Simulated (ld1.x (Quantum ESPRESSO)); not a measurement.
**Pseudopotential generation for Se: TM, LDA (PW92)**

Aim: build the potential from the settings below, then test how well it stands in for the atom: other configurations, scattering, ghost states and the plane-wave cutoff that it needs.

Program: ld1.x (Quantum ESPRESSO) 7.5. Reference atom: LDA (PW92), scalar-relativistic, spherical and spin-unpolarised. All values are calculated.

**1. The atom and the settings**

Typed settings, in words:

```
element                 : selenium (Se, Z = 34)
type                    : norm-conserving Troullier–Martins (Kleinman–Bylander form)
frozen core             : [Ar]
valence charge          : 16
reference configuration : 3d10 4s2 4p3.75 (charge +0.25)
partial waves           : 4s (bound): rc 1.55 bohr; 4p (bound): rc 1.60 bohr; 3d (bound): rc 1.00 bohr
local potential         : all-electron potential smoothed inside 1.50 bohr (lloc = -2)
core correction         : a·sin(br)/r model core, default radius (core density twice the valence density)
```

The nodes and maxima of the atom's own shells, from an earlier all-electron run, set the scale for the radii.

All-electron outer shells of the reference configuration (LDA (PW92), scalar-relativistic, ld1.x):

```json
{"shell": "3s", "level (eV)": "-215.11", "outermost node (bohr)": "0.24", "outermost maximum (bohr)": "0.50"}
{"shell": "3p", "level (eV)": "-155.14", "outermost node (bohr)": "0.21", "outermost maximum (bohr)": "0.50"}
{"shell": "3d", "level (eV)": "-55.83", "outermost node (bohr)": "–", "outermost maximum (bohr)": "0.45"}
{"shell": "4s", "level (eV)": "-19.74", "outermost node (bohr)": "0.70", "outermost maximum (bohr)": "1.49"}
{"shell": "4p", "level (eV)": "-8.76", "outermost node (bohr)": "0.74", "outermost maximum (bohr)": "1.77"}
```

**2. The generation run**

Se.in

```
 &input
   title='Se', zed=34., rel=1, dft='PW', iswitch=3,
   config='[Ar] 3d10 4s2 4p3.75',
   nld=3, rlderiv=1.75, eminld=-6.0, emaxld=5.0, deld=0.02
 /
 &inputp
   pseudotype=2, tm=.true., lloc=-2, rcloc=1.50,
   nlcc=.true.,
   file_pseudopw='Se.UPF', file_wfcaegen='ae.wfc', file_wfcncgen='nc.wfc', file_beta='beta', file_chi='chi'
 /
3
4S  1  0   2.00   0.00  1.55  1.55  0.0
4P  2  1   3.75   0.00  1.60  1.60  0.0
3D  3  2  10.00   0.00  1.00  1.00  0.0
 &test
   configts(1)='3d10 4s2 4p3.75'
 /
```

Started as:

```bash
$ ld1.x < Se.in > Se.out
```

The output, Se.out (without the banner and most projector matrices):

```text
     Program LD1 v.7.5
     --------------------------- All-electron run ----------------------------

     Se
     scalar relativistic calculation

     atomic number is 34.00
     dft =PW   lsd =0 sic =0 latt =0  beta=0.20 tr2=1.0E-14
     Exchange-correlation= PW
                           (   1   4   0   0   0   0   0)
     mesh =1211 r(mesh) =  99.34906 a.u. xmin = -7.00 dx = 0.01250
     1 Ry =  13.60569312 eV, c = 137.03599908

     n l     nl                  e(Ry)          e(Ha)          e(eV)
     1 0     1S 1( 2.00)      -917.7133      -458.8566    -12486.1250
     2 0     2S 1( 2.00)      -118.1237       -59.0618     -1607.1546
     2 1     2P 1( 6.00)      -104.0277       -52.0138     -1415.3683
     3 0     3S 1( 2.00)       -15.8101        -7.9050      -215.1070
     3 1     3P 1( 6.00)       -11.4029        -5.7014      -155.1441
     3 2     3D 1(10.00)        -4.1031        -2.0516       -55.8256
     4 0     4S 1( 2.00)        -1.4511        -0.7256       -19.7433
     4 1     4P 1( 3.75)        -0.6435        -0.3217        -8.7552

     final scf error:  7.9E-15 reached in  30 iterations

     Etot =   -4853.436935 Ry,   -2426.718467 Ha,  -66034.373529 eV

     Ekin =    4950.840480 Ry,    2475.420240 Ha,   67359.616266 eV
     Encl =  -11701.367220 Ry,   -5850.683610 Ha, -159205.211517 eV
     Eh   =    2066.109727 Ry,    1033.054864 Ha,   28110.854905 eV
     Exc  =    -169.019921 Ry,     -84.509961 Ha,   -2299.633184 eV

     normalization and overlap integrals

     s(1S/1S) =  1.000000  <r> =   0.0441  <r2> =    0.0026  r(max) =   0.0287
     s(2S/2S) =  1.000000  <r> =   0.1962  <r2> =    0.0454  r(max) =   0.1651
     s(2P/2P) =  1.000000  <r> =   0.1713  <r2> =    0.0359  r(max) =   0.1318
     s(3S/3S) =  1.000000  <r> =   0.5752  <r2> =    0.3812  r(max) =   0.5021
     s(3P/3P) =  1.000000  <r> =   0.5904  <r2> =    0.4093  r(max) =   0.5021
     s(3D/3D) =  1.000000  <r> =   0.6310  <r2> =    0.4986  r(max) =   0.4487
     s(4S/4S) =  1.000000  <r> =   1.7772  <r2> =    3.6300  r(max) =   1.4898
     s(4P/4P) =  1.000000  <r> =   2.2444  <r2> =    5.9244  r(max) =   1.7747

     ------------------------ End of All-electron run ------------------------

     --------------------- Generating NC pseudopotential ---------------------

      Generating local potential from pseudized AE potential:
      Matching radius rcloc =   1.5000
      Enforcing V''(0)=0 (lloc=-2)

      Local pseudo, rcloc= 1.490 Estimated cut-off energy=    14.06 Ry

      Computing core charge for nlcc:

       r > 0.26 : true rho core
       r < 0.26 : rho core = a sin(br)/r    a= 113.76  b=   9.43

      Integrated core pseudo-charge :  11.94

      Wfc   4S  rcut= 1.566  Using Troullier-Martins method

      Wfc   4P  rcut= 1.606  Using Troullier-Martins method

      Wfc   3D  rcut= 0.999  Using Troullier-Martins method

     ------------------- End of pseudopotential generation -------------------

     [... the all-electron block is printed once more ...]


     Computing logarithmic derivative in   1.74178
     Computing logarithmic derivative in   1.74178
     Computing the partial wave expansion
     R is outside the sphere for l=    0 j= 0.00
     R is outside the sphere for l=    1 j= 0.00
     R is outside the sphere for l=    2 j= 0.00

     ---------------------- Testing the pseudopotential ----------------------

     Se
     scalar relativistic calculation

     atomic number is 34.00   valence charge is 16.00
     dft =PW   lsd =0 sic =0 latt =0  beta=0.20 tr2=1.0E-14
     mesh =1211 r(mesh) =  99.34906 xmin = -7.00 dx = 0.01250

     n l     nl             e AE (Ry)        e PS (Ry)    De AE-PS (Ry)
     3 2     3D   1(10.00)       -4.10310       -4.10314        0.00004
     1 0     4S   1( 2.00)       -1.45110       -1.45111        0.00001
     2 1     4P   1( 3.75)       -0.64350       -0.64350       -0.00000

     eps = 8.2E-15  iter =  9

     Etot =   -4853.436935 Ry,   -2426.718467 Ha,  -66034.373529 eV
     Etotps =  -299.417514 Ry,    -149.708757 Ha,   -4073.782811 eV

     Ekin =     310.089974 Ry,     155.044987 Ha,    4218.989031 eV
     Encl =    -482.324691 Ry,    -241.162346 Ha,   -6562.361732 eV
     Ehrt =     218.205352 Ry,     109.102676 Ha,    2968.835053 eV
     Ecxc =     -78.204027 Ry,     -39.102013 Ha,   -1064.019986 eV
     (Ecc =     -39.633799 Ry,     -19.816900 Ha,    -539.245309 eV)
     Epseu=    -267.184122 Ry,    -133.592061 Ha,   -3635.225177 eV

     ---------------------- End of pseudopotential test ----------------------
```

It took 1.8 s on 1 thread of Neoverse-V1, shared host. This counts the later configuration tests of the new file too.

All-electron and pseudo partial waves u(r) = r·R(r), from the program's wave files:

```
r (bohr)   3d AE   3d PS    4p AE   4p PS
   0.080  0.1346  0.0284   0.1852  0.0028
   0.160  0.5102  0.2006   0.1208  0.0111
   0.240  0.8784  0.5461  -0.0823  0.0249
   0.320  1.1213  0.9539  -0.2456  0.0443
   0.400  1.2326  1.2614  -0.3172  0.0693
   0.480  1.2449  1.3789  -0.3066  0.0997
   0.560  1.1947  1.3301  -0.2397  0.1355
   0.640  1.1099  1.1958  -0.1406  0.1766
   0.720  1.0091  1.0460  -0.0271  0.2225
   0.800  0.9038  0.9134   0.0888  0.2727
   0.880  0.8009  0.8019   0.1997  0.3264
   0.960  0.7041  0.7041   0.3012  0.3823
   1.040  0.6152  0.6152   0.3914  0.4388
   1.120  0.5351  0.5351   0.4692  0.4940
   1.200  0.4637  0.4637   0.5348  0.5460
   1.280  0.4006  0.4006   0.5888  0.5929
   1.360  0.3454  0.3454   0.6319  0.6330
   1.440  0.2972  0.2972   0.6652  0.6654
   1.520  0.2553  0.2553   0.6897  0.6897
   1.600  0.2190  0.2190   0.7065  0.7065
   1.680  0.1877  0.1877   0.7165  0.7165
   1.760  0.1607  0.1607   0.7206  0.7206
   1.840  0.1374  0.1374   0.7198  0.7198
   1.920  0.1175  0.1175   0.7146  0.7146
   2.000  0.1004  0.1004   0.7060  0.7060
   2.080  0.0857  0.0857   0.6943  0.6943
```

[end of part 1 of 2]
